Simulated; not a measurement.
Working through an atomisation energy of Br2Ga, SMILES [Br][Ga][Br]

Computed with an electronic-structure code, Python API.

Run as a notebook:

**Cell 1**
```python
from collections import Counter
from dataclasses import dataclass

import dft as az
```

**Cell 2**
```python
@dataclass(frozen=True)
class Settings:
    basis_set: str = "def2-SVPD"
    xc: str = "CAM-B3LYP"
```

**Cell 3**
```python
settings = Settings()
```

**Cell 4**
```python
def total_energy(molecule, charge=0, unpaired=0):
    calc = molecule.calculation().basis(gaussian=settings.basis_set).functional(settings.xc)
    if charge:
        calc = calc.charge(charge)
    if unpaired:
        calc = calc.spin("collinear", total=unpaired)
    return calc.run().report["free_energy_ev"]
```

**Cell 5**
```python
GEOMETRY = """
Br    1.43560    1.32060    0.92050
Ga   -0.48100    0.40340   -0.21660
Br   -0.96560   -1.78890   -0.71720
"""
```

**Cell 6**
```python
mol = az.Crystal.molecule()
for line in GEOMETRY.strip().splitlines():
    symbol, *xyz = line.split()
    mol = mol.atom(symbol, [float(v) for v in xyz])
```

**Cell 7**
```python
# unpaired electrons of the ground-state atoms
unpaired = {"Br": 1, "Ga": 1}
counts = Counter(site.symbol for site in mol.cartesian_sites)
atom_energy = {s: total_energy(az.Crystal.molecule().atom(s, (0, 0, 0)), 0, unpaired[s]) for s in counts}
whole = total_energy(mol, 0, 1)
for s, e in atom_energy.items():
    print(f"{s:2s} x{counts[s]}  {e:14.5f} eV")
print(f"Br2Ga: {whole:.5f} eV")
split = sum(counts[s] * e for s, e in atom_energy.items()) - whole
print(f"atomisation energy (no zero-point term): {96.485332 * split:.1f} kJ/mol, {split / sum(counts.values()):.3f} eV an atom")
```
Output:
```text
Br x2    -70040.17579 eV
Ga x1    -52373.15630 eV
Br2Ga: -192459.35652 eV
atomisation energy (no zero-point term): 564.3 kJ/mol, 1.950 eV an atom
```

564.3 kJ/mol from the electronic energies, without the zero-point term.

What to keep in mind:
- Total energies depend on the basis set; only differences at equal settings carry meaning.
- The geometry is a force-field or estimated start, not a minimum of this method, and the basis set is short of its limit. All parts are taken at fixed geometry, without zero-point energy.
- The species is open-shell (spin multiplicity 2).
- The spin-orbit lowering of heavy atoms is left out.
- Finished in 15 s on 1 thread of Arm Neoverse V1 (shared host), peak memory 0.64 GiB.

(Lines on the test bed's own set-up are left out of the output.)
